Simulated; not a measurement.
**Zn3B2: one candidate structure**

Aim: relax Zn3B2 from this start, tetradymite type (R-3m, No. 166), and see where it ends.

Program: an electronic-structure code. Level of theory: DFT PBE, scalar-relativistic, plane waves, PAW. These are calculated values, not measurements.

**1. Starting point**

The structure is trigonal, space group R-3m (No. 166). The conventional cell has a = 3.032 Å, b = 3.032 Å, c = 21.083 Å, α = 90.00°, β = 90.00°, γ = 120.00°. Around Zn (site symmetry -3m) lie 6 B at 2.25 Å. Around Zn (site symmetry 3m) lie 3 B at 2.13 Å. B (site symmetry 3m) has 6 Zn at 2.13 to 2.25 Å as nearest neighbours.

As a file:

```cif
data_structure
_symmetry_space_group_name_H-M 'R-3m:H'
_symmetry_Int_Tables_number 166
_cell_length_a 3.0321
_cell_length_b 3.0321
_cell_length_c 21.0831
_cell_angle_alpha 90.000
_cell_angle_beta 90.000
_cell_angle_gamma 120.000
_cell_volume 167.86
loop_
_atom_site_label
_atom_site_type_symbol
_atom_site_symmetry_multiplicity
_atom_site_Wyckoff_symbol
_atom_site_fract_x
_atom_site_fract_y
_atom_site_fract_z
_atom_site_occupancy
Zn1 Zn 3 a 0.00000 0.00000 0.00000 1
Zn2 Zn 6 c 0.33333 0.66667 0.87617 1
B1 B 6 c 0.66667 0.33333 0.73333 1
```

**2. A first look at the start**

Input file input.yaml:

```yaml
crystal:
  lattice:
    - [1.516058421, 0.8752967375, 7.0276998106]
    - [-1.516058421, 0.8752967375, 7.0276998106]
    - [0.0, -1.7505934749, 7.0276998106]
  atoms:
    - { symbol: Zn, position: [0.0, 0.0, 0.0] }
    - { symbol: Zn, position: [0.2095, 0.2095, 0.2095] }
    - { symbol: Zn, position: [0.7905, 0.7905, 0.7905] }
    - { symbol: B, position: [0.4, 0.4, 0.4] }
    - { symbol: B, position: [0.6, 0.6, 0.6] }
basis:
  ecutwfc: 420
kpoints:
  mp_grid: { grid: [6, 6, 6] }
hamiltonian:
  xc: pbe
scf:
  occupations: { method: gaussian, width: 0.1 }
  lower_state_search: "off"
output:
  forces: true
  stress: true
  eigenvalues: true
```

Run with:

```sh
> dft run input.yaml --threads 1 --pin off --max-ram 2560MiB --backend cpu --events-out ev --progress --plain --runs-dir out
```

Standard output, shortened:

```text
Warning: RAYON_NUM_THREADS=1 ignored (pool sized by the plan → 1); use --threads N
[...]
Pseudopotentials: kind: paw
Pseudopotential: Zn, paw, valence charge 12, recommended cutoff 420 eV (normal), Zn.paw
Pseudopotential: B, paw, valence charge 3, recommended cutoff 420 eV (normal), B.paw
Functional definition: PBE
[...]
Crystal: 5 atoms, lattice volume = 55.955 Å³
Basis set: ecut = 420 eV, 1097 PW (Γ), FFT grids on a1−a3, a2−a3, a3, exchange–correlation on 48×48×100 points (8 copies of the dense FFT grid, shifted against one another)
Bands: 26, of which v1, the nominal top of the filled ones, is band 21 counted from 1 (20 counted from 0)
Symmetry: 12 space group operations
[...]
SCF converged after 8 iterations
Free energy (F): -10263.879182 eV
[...]
E sigma→0 (E₀):  -10263.872724 eV
Entropy (-TS):   -0.012916 eV (-2.583 meV/atom)
Fermi energy:    11.405824 eV
[...]
--- Forces (eV/Å), atoms counted from 1 ---
  atom   1  Zn    -0.00000000     0.00000000    -0.00000000
  atom   2  Zn     0.00000000     0.00000000     0.32471078
  atom   3  Zn     0.00000000    -0.00000000    -0.32471078
  atom   4  B     -0.00000000    -0.00000000    -0.61051511
  atom   5  B     -0.00000000     0.00000000     0.61051511
[...]
--- Stress (GPa, compression-positive) ---
       16.548244      -0.000000       0.000000
       -0.000000      16.548244      -0.000000
        0.000000      -0.000000      16.225351
  P = ⅓ Tr σ = 16.4406 GPa (164.406 kbar)
--- Band table (eV; the first three rows and the last of 32) ---
[... band rows left out ...]
[...]
```

Run time: 3 s. Hardware: 1 thread of Arm Neoverse V1, shared host; peak memory 0.33 GiB.

The probe gives pressure 16.4 GPa, largest force 0.61 eV/Å, gap on this mesh none (metal). With stress or forces this large, a rough relaxation on a coarse mesh goes ahead of the careful one.

(Continued in part 2 of 4.)
